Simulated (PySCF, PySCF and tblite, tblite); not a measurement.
# C₆H₇NO: conformers and averaged spectra

Aim: find the conformers of C₆H₇NO (`COc1ccccn1`), weigh them, and average their properties.

Programs: PySCF 2.14.0 with density-fitted response routines of our own, and tblite 0.8.0. All values are computed, except where a source is named. Atoms count from 0 throughout.

## 1. The starting structure

15 atoms, charge 0, multiplicity 1; geometry from: MMFF94s geometry.

Bonds of the start (Å): C0–H10 1.10, C0–H8 1.09, C0–H9 1.09, C0–O1 1.44, C2–C3 1.40, C2–N7 1.34, C3–C4 1.39, C3–H11 1.07, C4–C5 1.39, C4–H12 1.09, C5–C6 1.39, C5–H13 1.08, C6–H14 1.08, C6–N7 1.36, O1–C2 1.37.

## 2. GFN2-xTB relaxation, conformer 1

Job settings and geometry (Å):

```
{"job": {"xc": "GFN2-xTB", "basis": "xTB", "kind": "relax"}, "charge": 0, "multiplicity": 1}
C      2.567400    -0.675500    -0.208900
O      1.782700     0.527700    -0.261900
C      0.444800     0.294900    -0.077800
C     -0.380100     1.427200    -0.121000
C     -1.750700     1.244500     0.062500
C     -2.257600    -0.036400     0.244200
C     -1.357900    -1.091800     0.259200
N     -0.018100    -0.953300     0.107600
H      3.613100    -0.400500    -0.350400
H      2.276700    -1.356300    -1.014400
H      2.472100    -1.165800     0.765900
H      0.043000     2.401500    -0.262400
H     -2.421800     2.104300     0.046000
H     -3.310700    -0.207000     0.377900
H     -1.707300    -2.105700     0.411600
```

On the command line:

```console
OMP_NUM_THREADS=1 python ens_run.py task.json out
```

This one command runs the whole study; its stages follow in the order run.

What it wrote:

```text
step      E/eV     max force
  0    -636.50353    1.510
  1    -636.56418    0.729
  2    -636.58232    0.298
  3    -636.59072    0.265
  4    -636.59511    0.223
  5    -636.59954    0.167
  6    -636.60234    0.125
  7    -636.60404    0.079
  8    -636.60466    0.046
  9    -636.60484    0.036
 10    -636.60484    0.036
 11    -636.60489    0.019
 12    -636.60494    0.015
 13    -636.60495    0.009
 14    -636.60497    0.008
 15    -636.60498    0.009
 16    -636.60499    0.012
 17    -636.60501    0.012
 18    -636.60503    0.011
 19    -636.60505    0.010
 20    -636.60506    0.008
 21    -636.60507    0.008
 22    -636.60508    0.009
 23    -636.60508    0.007
 24    -636.60509    0.006
 25    -636.60509    0.004
 26    -636.60509    0.004
 27    -636.60510    0.004
 28    -636.60510    0.005
 29    -636.60510    0.004
```

The energy fell by 0.102 eV, and the atoms moved 0.03 Å (root mean square).

## 3. Shieldings, conformer 1: KT2/pcSseg-1 in chloroform

Job settings and geometry (Å):

```
{"job": {"xc": "KT2", "basis": "pcSseg-1", "solvent": "chloroform", "kind": "nmr", "pop": true}, "charge": 0, "multiplicity": 1}
C      2.555189    -0.685365    -0.206687
O      1.756947     0.481940    -0.244980
C      0.435549     0.301332    -0.081765
C     -0.389115     1.434179    -0.112177
C     -1.743419     1.251811     0.055154
C     -2.237386    -0.035783     0.246877
C     -1.336331    -1.080893     0.259182
N     -0.029216    -0.924083     0.098989
H      3.580099    -0.351902    -0.354386
H      2.261977    -1.379119    -0.997463
H      2.453205    -1.190644     0.756089
H      0.051600     2.405628    -0.263629
H     -2.413718     2.098923     0.037422
H     -3.292049    -0.213912     0.382214
H     -1.657747    -2.104121     0.403248
```

What it wrote:

```text
coarse grid: 13008 points
cycle   1  E = -368.7971027249  dE =  1.247e+00  |g| = 6.773e-01  |ddm| = 3.693e+00
cycle   2  E = -368.6425373621  dE =  1.546e-01  |g| = 1.120e+00  |ddm| = 1.395e+00
cycle   3  E = -368.8857125397  dE = -2.432e-01  |g| = 1.897e-01  |ddm| = 8.999e-01
cycle   4  E = -368.8927868608  dE = -7.074e-03  |g| = 6.654e-02  |ddm| = 2.034e-01
cycle   5  E = -368.8936015050  dE = -8.146e-04  |g| = 2.524e-02  |ddm| = 6.475e-02
cycle   6  E = -368.8937433600  dE = -1.419e-04  |g| = 7.263e-03  |ddm| = 2.769e-02
cycle   7  E = -368.8937538948  dE = -1.053e-05  |g| = 3.545e-03  |ddm| = 9.460e-03
cycle   8  E = -368.8937574075  dE = -3.513e-06  |g| = 5.082e-04  |ddm| = 3.610e-03
final grid: 127056 points
cycle   9  E = -368.9216681857  dE = -2.965e-04  |g| = 1.359e-02  |ddm| = 9.385e-02
cycle  10  E = -368.9216409243  dE =  2.726e-05  |g| = 1.724e-02  |ddm| = 2.899e-02
cycle  11  E = -368.9217078340  dE = -6.691e-05  |g| = 4.621e-03  |ddm| = 1.836e-02
cycle  12  E = -368.9217124245  dE = -4.591e-06  |g| = 8.841e-04  |ddm| = 4.349e-03
cycle  13  E = -368.9217125949  dE = -1.703e-07  |g| = 2.352e-04  |ddm| = 9.104e-04
cycle  14  E = -368.9217126051  dE = -1.024e-08  |g| = 1.289e-04  |ddm| = 3.131e-04
cycle  15  E = -368.9217126091  dE = -4.006e-09  |g| = 2.722e-05  |ddm| = 1.332e-04
cycle  16  E = -368.9217126093  dE = -1.775e-10  |g| = 8.124e-06  |ddm| = 2.991e-05
converged SCF energy = -368.9217126093

GIAO shielding tensors (ppm)
atom      isotropic    diamagn.    paramagn.     s11        s22        s33       span
  0 C      130.302     244.955    -114.653    102.032    114.896    173.979     71.946
  1 O      198.026     398.501    -200.474     95.432    246.121    252.526    157.095
  2 C       24.262     255.482    -231.221    -45.095     16.928    100.952    146.046
  3 C       79.094     253.972    -174.877     -1.498     73.469    165.312    166.809
  4 C       52.757     251.797    -199.040    -50.798     34.094    174.975    225.773
  5 C       73.816     257.362    -183.546    -27.474     72.102    176.821    204.295
  6 C       42.760     251.196    -208.436    -50.796     39.784    139.292    190.089
  7 N      -12.258     337.579    -349.837   -224.851    -80.896    268.971    493.822
  8 H       27.489      27.367       0.122     23.582     26.255     32.629      9.047
  9 H       27.408      29.305      -1.898     23.781     25.091     33.351      9.570
 10 H       27.413      29.309      -1.896     23.792     25.087     33.361      9.569
 11 H       24.801      31.555      -6.754     20.926     25.397     28.080      7.154
 12 H       23.887      29.950      -6.063     20.852     24.430     26.379      5.527
 13 H       24.785      30.466      -5.682     22.467     25.056     26.831      4.364
 14 H       23.328      30.338      -7.010     18.887     24.733     26.364      7.477
```

Run time: 14 s. Hardware: 1 thread of Intel Xeon 6975P-C, shared host; peak memory 0.81 GiB.

In short: HOMO -5.78 eV, LUMO -1.55 eV; dipole 0.78 D.

## 4. Single-point energy, conformer 1: B3LYP/def2-SVP in chloroform

Changed since step 3:

```diff
@@ -1,2 +1,2 @@
-{"job": {"xc": "KT2", "basis": "pcSseg-1", "solvent": "chloroform", "kind": "nmr", "pop": true}, "charge": 0, "multiplicity": 1}
+{"job": {"xc": "B3LYP", "basis": "def2-SVP", "solvent": "chloroform", "kind": "sp"}, "charge": 0, "multiplicity": 1}
 C      2.555189    -0.685365    -0.206687
```

What it wrote:

```text
coarse grid: 13008 points
cycle   1  E = -362.4164007015  dE =  1.340e+00  |g| = 5.866e-01  |ddm| = 4.469e+00
cycle   2  E = -362.3629908333  dE =  5.341e-02  |g| = 8.055e-01  |ddm| = 1.236e+00
cycle   3  E = -362.4864562877  dE = -1.235e-01  |g| = 9.360e-02  |ddm| = 7.062e-01
cycle   4  E = -362.4880373710  dE = -1.581e-03  |g| = 4.025e-02  |ddm| = 1.156e-01
cycle   5  E = -362.4883615950  dE = -3.242e-04  |g| = 1.274e-02  |ddm| = 4.267e-02
cycle   6  E = -362.4883941612  dE = -3.257e-05  |g| = 3.442e-03  |ddm| = 1.341e-02
cycle   7  E = -362.4883965392  dE = -2.378e-06  |g| = 1.317e-03  |ddm| = 4.210e-03
final grid: 127056 points
cycle   8  E = -362.5594988614  dE = -4.241e-05  |g| = 6.043e-03  |ddm| = 3.763e-02
cycle   9  E = -362.5594904096  dE =  8.452e-06  |g| = 8.814e-03  |ddm| = 1.291e-02
cycle  10  E = -362.5595074033  dE = -1.699e-05  |g| = 1.184e-03  |ddm| = 8.095e-03
cycle  11  E = -362.5595077176  dE = -3.143e-07  |g| = 1.361e-04  |ddm| = 1.268e-03
cycle  12  E = -362.5595077198  dE = -2.179e-09  |g| = 9.103e-05  |ddm| = 2.167e-04
cycle  13  E = -362.5595077220  dE = -2.157e-09  |g| = 2.376e-05  |ddm| = 1.116e-04
cycle  14  E = -362.5595077221  dE = -1.273e-10  |g| = 8.020e-06  |ddm| = 2.921e-05
converged SCF energy = -362.5595077221
```

Run time: 6.4 s. Hardware: 1 thread of Intel Xeon 6975P-C, shared host; peak memory 0.72 GiB.

Key values: HOMO -6.46 eV, LUMO -0.68 eV; dipole 0.88 D.

## 5. Couplings, conformer 1: B3LYP/6-31G*+pcJ-1

Changed since step 4:

```diff
@@ -1,2 +1,2 @@
-{"job": {"xc": "B3LYP", "basis": "def2-SVP", "solvent": "chloroform", "kind": "sp"}, "charge": 0, "multiplicity": 1}
+{"job": {"xc": "B3LYP", "basis": {"default": "6-31G*", "H": "pcJ-1"}, "nuclei": ["H", "F", "P", "Si", "B"], "kind": "j"}, "charge": 0, "multiplicity": 1}
 C      2.555189    -0.685365    -0.206687
```

What it wrote:

```text
coarse grid: 13008 points
cycle   1  E = -362.8097400806  dE =  1.416e+00  |g| = 6.084e-01  |ddm| = 3.854e+00
cycle   2  E = -362.7542863960  dE =  5.545e-02  |g| = 8.308e-01  |ddm| = 1.117e+00
cycle   3  E = -362.8867339397  dE = -1.324e-01  |g| = 1.090e-01  |ddm| = 6.290e-01
cycle   4  E = -362.8889607692  dE = -2.227e-03  |g| = 4.262e-02  |ddm| = 1.269e-01
cycle   5  E = -362.8893103843  dE = -3.496e-04  |g| = 1.524e-02  |ddm| = 4.335e-02
cycle   6  E = -362.8893579753  dE = -4.759e-05  |g| = 4.333e-03  |ddm| = 1.588e-02
cycle   7  E = -362.8893619291  dE = -3.954e-06  |g| = 1.806e-03  |ddm| = 5.570e-03
final grid: 127056 points
cycle   8  E = -362.8241142385  dE = -3.695e-05  |g| = 6.875e-03  |ddm| = 2.988e-02
cycle   9  E = -362.8241043047  dE =  9.934e-06  |g| = 9.520e-03  |ddm| = 1.433e-02
cycle  10  E = -362.8241258008  dE = -2.150e-05  |g| = 1.572e-03  |ddm| = 8.690e-03
cycle  11  E = -362.8241263942  dE = -5.934e-07  |g| = 2.126e-04  |ddm| = 1.632e-03
cycle  12  E = -362.8241263991  dE = -4.899e-09  |g| = 1.675e-04  |ddm| = 3.309e-04
cycle  13  E = -362.8241264056  dE = -6.475e-09  |g| = 2.832e-05  |ddm| = 1.601e-04
cycle  14  E = -362.8241264057  dE = -1.598e-10  |g| = 1.120e-05  |ddm| = 3.307e-05
converged SCF energy = -362.8241264057

Indirect spin-spin couplings (Hz)
  i      j    bonds     total        FC       PSO       DSO        SD
  8 H    9 H    2    -10.672   -10.048     2.021    -2.645         -
  8 H   10 H    2    -10.665   -10.041     2.022    -2.646         -
  8 H   12 H    6     -0.283     0.056     0.694    -1.033         -
  8 H   13 H    7     -0.323     0.041     0.716    -1.080         -
  8 H   14 H    6     -0.229     0.125     0.763    -1.117         -
  9 H   10 H    2    -12.306   -11.865     1.816    -2.257         -
  9 H   11 H    5     -0.435    -0.047     0.829    -1.217         -
  9 H   12 H    6     -0.419    -0.061     0.685    -1.042         -
  9 H   13 H    7     -0.437    -0.128     0.572    -0.882         -
 10 H   11 H    5     -0.435    -0.047     0.828    -1.216         -
 10 H   12 H    6     -0.419    -0.062     0.685    -1.042         -
 10 H   13 H    7     -0.437    -0.128     0.572    -0.881         -
 11 H   12 H    3      9.207     9.459     0.225    -0.477         -
 11 H   14 H    5      0.231     0.921     1.274    -1.964         -
 12 H   13 H    3      7.931     8.158     0.284    -0.511         -
 12 H   14 H    4      1.146     1.818     1.257    -1.930         -
 13 H   14 H    3      5.594     5.812     0.286    -0.504         -
```

It took 16 s on 1 thread of Intel Xeon 6975P-C, shared host; peak memory 0.9 GiB.

This run: HOMO -6.24 eV, LUMO -0.42 eV; dipole 0.70 D.

## 6. The ensemble: properties at KT2/pcSseg-1 in chloroform

Job settings and geometry (Å):

```
{"job": {"study": "conf", "smiles": "COc1ccccn1", "search": {"seed": 2486, "n_embed": 60, "ff_keep": 14, "window": 3.0, "nmax": 10, "temps": [150, 200, 250, 298.15, 400], "t_ref": 298.15, "order": 0.0005}, "level": {"nmr": {"xc": "KT2", "basis": "pcSseg-1", "solvent": "chloroform"}, "sp": {"xc": "B3LYP", "basis": "def2-SVP", "solvent": "chloroform"}, "j": {"xc": "B3LYP", "basis": {"default": "6-31G*", "H": "pcJ-1"}, "nuclei": ["H", "F", "P", "Si", "B"]}}, "kind": "conf"}, "charge": 0, "multiplicity": 1}
C      2.555189    -0.685365    -0.206687
O      1.756947     0.481940    -0.244980
C      0.435549     0.301332    -0.081765
C     -0.389115     1.434179    -0.112177
C     -1.743419     1.251811     0.055154
C     -2.237386    -0.035783     0.246877
C     -1.336331    -1.080893     0.259182
N     -0.029216    -0.924083     0.098989
H      3.580099    -0.351902    -0.354386
H      2.261977    -1.379119    -0.997463
H      2.453205    -1.190644     0.756089
H      0.051600     2.405628    -0.263629
H     -2.413718     2.098923     0.037422
H     -3.292049    -0.213912     0.382214
H     -1.657747    -2.104121     0.403248
```

What it wrote:

```text
conformer  sym    E(xTB)   E(DFT)   G(298.15 K)  weight  dipole/D
    1     Cs      0.000    0.000    0.000   1.0000    0.877

mean shielding (ppm) by class
class atoms           150 K      200 K      250 K   298.15 K      400 K
  0 C  0            130.302    130.302    130.302    130.302    130.302
  1 O  1            198.026    198.026    198.026    198.026    198.026
  2 C  2             24.262     24.262     24.262     24.262     24.262
  3 C  3             79.094     79.094     79.094     79.094     79.094
  4 C  4             52.757     52.757     52.757     52.757     52.757
  5 C  5             73.816     73.816     73.816     73.816     73.816
  6 C  6              42.76      42.76      42.76      42.76      42.76
  7 N  7            -12.258    -12.258    -12.258    -12.258    -12.258
  8 H  8,9,10        27.437     27.437     27.437     27.437     27.437
  9 H  11            24.801     24.801     24.801     24.801     24.801
 10 H  12            23.887     23.887     23.887     23.887     23.887
 11 H  13            24.785     24.785     24.785     24.785     24.785
 12 H  14            23.328     23.328     23.328     23.328     23.328
```

The search (ETKDG and KDG, MMFF94s, GFN2-xTB) embedded 60 structures, kept 2 distinct ones after the force field and 2 after xTB; 1 within 3.0 kcal/mol was carried on. Energies: B3LYP/def2-SVP in chloroform with D3(BJ).

The conformers at 298 K:

| no. | group | mirror pair | ΔE xTB | ΔE DFT | ΔG | weight (%) | μ (D) | C0–O1–C2–N7 (°) | A, B, C (GHz) |
| --- | --- | --- | --- | --- | --- | --- | --- | --- | --- |
| 1 | Cs | no | 0.00 | 0.00 | 0.00 | 100.0 | 0.88 | 0 | 5.23, 1.68, 1.28 |

Energies in kcal/mol. ΔG holds xTB vibrations and rotation, symmetry numbers and mirror pairs.

Shifts against references run at the same level (¹³C TMS 186.2, ¹H TMS 31.60 ppm of shielding), by class of atoms, at 298 K:

| atoms | environment | average |
| --- | --- | --- |
| C2 | aromatic carbon bearing oxygen | 161.9 |
| C6 | aromatic CH next to a ring nitrogen | 143.4 |
| C4 | aromatic CH | 133.5 |
| C5 | aromatic CH | 112.4 |
| C3 | aromatic CH | 107.1 |
| C0 | methyl carbon bonded to O | 55.9 |
| H14 | hydrogen on an aromatic CH next to a ring nitrogen | 8.28 |
| H12 | hydrogen on an aromatic CH | 7.72 |
| H13 | hydrogen on an aromatic CH | 6.82 |
| H11 | hydrogen on an aromatic CH | 6.80 |
| H8, H9, H10 | hydrogen on a methyl carbon bonded to O | 4.17 |
| O1 | ether oxygen | 198.0 (σ) |
| N7 | pyridine-type ring nitrogen | -12.3 (σ) |

Couplings (Hz, B3LYP/6-31G*+pcJ-1; one pair named for each class), from conformers that hold 100 % of the weight:

| pair | bonds | average |
| --- | --- | --- |
| H8–H9 | 2 | -11.2 |
| H11–H12 | 3 | 9.2 |
| H12–H13 | 3 | 7.9 |
| H13–H14 | 3 | 5.6 |
| H12–H14 | 4 | 1.1 |

Effective distances for nuclear Overhauser effects, ⟨r⁻⁶⟩^(−1/6) over all pairs of two classes (Å): H11···H12 2.50; H12···H13 2.50; H13···H14 2.50.

## 7. Shieldings, conformer 1: KT2/pcSseg-1 in dichloromethane

Changed since step 5:

```diff
@@ -1,2 +1,2 @@
-{"job": {"xc": "B3LYP", "basis": {"default": "6-31G*", "H": "pcJ-1"}, "nuclei": ["H", "F", "P", "Si", "B"], "kind": "j"}, "charge": 0, "multiplicity": 1}
+{"job": {"xc": "KT2", "basis": "pcSseg-1", "solvent": "dichloromethane", "scf": {"max_cycle": 2}, "kind": "nmr", "pop": false}, "charge": 0, "multiplicity": 1}
 C      2.555189    -0.685365    -0.206687
```

What it wrote:

```text
final grid: 127056 points
cycle   1  E = -368.8222288414  dE =  1.251e+00  |g| = 6.917e-01  |ddm| = 3.690e+00
cycle   2  E = -368.6615915694  dE =  1.606e-01  |g| = 1.143e+00  |ddm| = 1.415e+00
SCF not converged, last energy = -368.6615915694
```

Run time: 3.7 s. Hardware: 1 thread of Intel Xeon 6975P-C, shared host; peak memory 0.94 GiB.

**What went wrong.** The cap of 2 cycles ended the SCF at a gradient of 1.1e+00. Cure: raise the cap. Numbers from the part that failed are no properties of the molecule.

## 8. The ensemble: properties at KT2/pcSseg-1 in dichloromethane (faulty)

Job settings and geometry (Å):

```
{"job": {"study": "conf", "smiles": "COc1ccccn1", "search": {"seed": 2486, "n_embed": 60, "ff_keep": 14, "window": 3.0, "nmax": 10, "temps": [150, 200, 250, 298.15, 400], "t_ref": 298.15, "order": 0.0005}, "level": {"nmr": {"xc": "KT2", "basis": "pcSseg-1", "solvent": "dichloromethane", "scf": {"max_cycle": 2}}, "sp": {"xc": "B3LYP", "basis": "def2-SVP", "solvent": "dichloromethane"}, "change": "too few SCF cycles", "top": 3}, "kind": "conf"}, "charge": 0, "multiplicity": 1}
C      2.555189    -0.685365    -0.206687
O      1.756947     0.481940    -0.244980
C      0.435549     0.301332    -0.081765
C     -0.389115     1.434179    -0.112177
C     -1.743419     1.251811     0.055154
C     -2.237386    -0.035783     0.246877
C     -1.336331    -1.080893     0.259182
N     -0.029216    -0.924083     0.098989
H      3.580099    -0.351902    -0.354386
H      2.261977    -1.379119    -0.997463
H      2.453205    -1.190644     0.756089
H      0.051600     2.405628    -0.263629
H     -2.413718     2.098923     0.037422
H     -3.292049    -0.213912     0.382214
H     -1.657747    -2.104121     0.403248
```

What it wrote:

```text
no average
```

It took 3.7 s on 1 thread of Intel Xeon 6975P-C, shared host. This counts the runs that the step sums up.

No conformer has a converged result at this level, so there is no average. The input was wrong on purpose: too few SCF cycles.

## 9. Results

```
                                        quantity                                                 value
                                      conformers  1; the first in weight is no. 1 (Cs), 100 % at 298 K
                         root-mean-square dipole                                                0.88 D
averaged ¹³C shifts (KT2/pcSseg-1 in chloroform)           161.9, 143.4, 133.5, 112.4, 107.1, 55.9 ppm
 averaged ¹H shifts (KT2/pcSseg-1 in chloroform)                      8.28, 7.72, 6.82, 6.80, 4.17 ppm
         stages that failed or stayed incomplete                                                     2
```

**Reading.** The search found one conformer in the window, so the averages are its own values.
